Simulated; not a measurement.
Born–Oppenheimer molecular dynamics of a periodic cell of 15 atoms, Ba$_{2}$Ag$_{3}$Sn$_{2}$S$_{8}$ (host BaAg2SnS4, host structure I222, one Ag atom removed). It goes on from the last frame of an earlier run, with new velocities.

Method: DFT PBE-D3(BJ), scalar-relativistic, plane waves, PAW. Settings: accuracy low, cutoff 420 eV, k mesh 1x1x1, fermi-dirac smearing 0.05 eV, no spin polarisation.

```
ensemble        : NVT, Langevin thermostat
time step       : 2 fs
steps asked     : 400
set temperature : 1120 K
friction        : 0.02 /fs
seed            : 171664
```

First frame:

```xyz
15
Lattice="6.8473 0.0000 0.0000 0.0000 7.2401 0.0000 0.0000 0.0000 8.2459" Properties=species:S:1:pos:R:3
Ba -0.008 -0.093 0.002
Ag 3.445 0.031 2.479
Sn 0.122 -0.096 3.932
S 1.612 6.076 5.580
S 1.738 4.807 1.397
S 1.557 1.387 2.888
S 1.929 2.109 7.002
Ba 3.488 3.883 3.997
Ag -0.121 3.469 6.835
Ag 3.492 0.127 5.602
Sn 3.279 3.547 0.245
S 4.758 2.170 1.598
S 5.523 1.386 5.269
S 4.733 4.975 7.047
S 5.491 5.924 2.689
```

(1) What does the run give?

(2) What happens to the structure?

(3) How do temperature and energy run in time?

## Answers

(1) The run went to its last step.

```yaml
steps_done: 400
time_covered: 800 fs
mean_temperature_over_the_second_half: 1129 K
spread_of_the_potential_energy_over_the_second_half: 23.1 meV per atom
mean_potential_energy_of_the_second_half_above_the_start: 107.2 meV per atom
```

A run of 0.8 ps of so small a system gives no equilibrium averages. Limits of this set-up: coarse k mesh, odd electron count without spin, low accuracy level.

(2) Mean squared displacements from the first frame to the last, about the centre of mass: Ba 0.07 Å², Ag 0.41 Å², Sn 0.17 Å², S 0.41 Å². Another seed would give other details.

(3) 
```json
{"time (fs)": "0.0", "T (K)": "1045", "potential energy less start (eV)": "0.000"}
{"time (fs)": "26.0", "T (K)": "894", "potential energy less start (eV)": "0.211"}
{"time (fs)": "52.0", "T (K)": "1082", "potential energy less start (eV)": "0.310"}
{"time (fs)": "78.0", "T (K)": "1264", "potential energy less start (eV)": "0.843"}
{"time (fs)": "104.0", "T (K)": "1187", "potential energy less start (eV)": "1.086"}
{"time (fs)": "130.0", "T (K)": "1091", "potential energy less start (eV)": "1.617"}
{"time (fs)": "156.0", "T (K)": "1204", "potential energy less start (eV)": "1.185"}
{"time (fs)": "182.0", "T (K)": "899", "potential energy less start (eV)": "1.213"}
{"time (fs)": "208.0", "T (K)": "1130", "potential energy less start (eV)": "1.168"}
{"time (fs)": "234.0", "T (K)": "1165", "potential energy less start (eV)": "1.629"}
{"time (fs)": "260.0", "T (K)": "1705", "potential energy less start (eV)": "1.023"}
{"time (fs)": "286.0", "T (K)": "1544", "potential energy less start (eV)": "1.180"}
{"time (fs)": "312.0", "T (K)": "1614", "potential energy less start (eV)": "1.072"}
{"time (fs)": "338.0", "T (K)": "1668", "potential energy less start (eV)": "1.512"}
{"time (fs)": "364.0", "T (K)": "1080", "potential energy less start (eV)": "2.207"}
{"time (fs)": "390.0", "T (K)": "1423", "potential energy less start (eV)": "1.371"}
{"time (fs)": "416.0", "T (K)": "1274", "potential energy less start (eV)": "1.622"}
{"time (fs)": "442.0", "T (K)": "787", "potential energy less start (eV)": "2.392"}
{"time (fs)": "468.0", "T (K)": "1357", "potential energy less start (eV)": "2.052"}
{"time (fs)": "494.0", "T (K)": "1317", "potential energy less start (eV)": "1.771"}
{"time (fs)": "520.0", "T (K)": "1049", "potential energy less start (eV)": "1.373"}
{"time (fs)": "546.0", "T (K)": "909", "potential energy less start (eV)": "1.091"}
{"time (fs)": "572.0", "T (K)": "945", "potential energy less start (eV)": "1.330"}
{"time (fs)": "598.0", "T (K)": "1126", "potential energy less start (eV)": "1.651"}
{"time (fs)": "624.0", "T (K)": "1275", "potential energy less start (eV)": "1.378"}
{"time (fs)": "650.0", "T (K)": "1226", "potential energy less start (eV)": "2.018"}
{"time (fs)": "676.0", "T (K)": "1366", "potential energy less start (eV)": "1.374"}
{"time (fs)": "702.0", "T (K)": "815", "potential energy less start (eV)": "1.340"}
{"time (fs)": "728.0", "T (K)": "983", "potential energy less start (eV)": "1.880"}
{"time (fs)": "754.0", "T (K)": "1348", "potential energy less start (eV)": "1.412"}
{"time (fs)": "780.0", "T (K)": "1269", "potential energy less start (eV)": "1.570"}
```

The run took 29 min on 1 thread of Arm Neoverse V1 (shared host), peak memory 0.55 GiB.
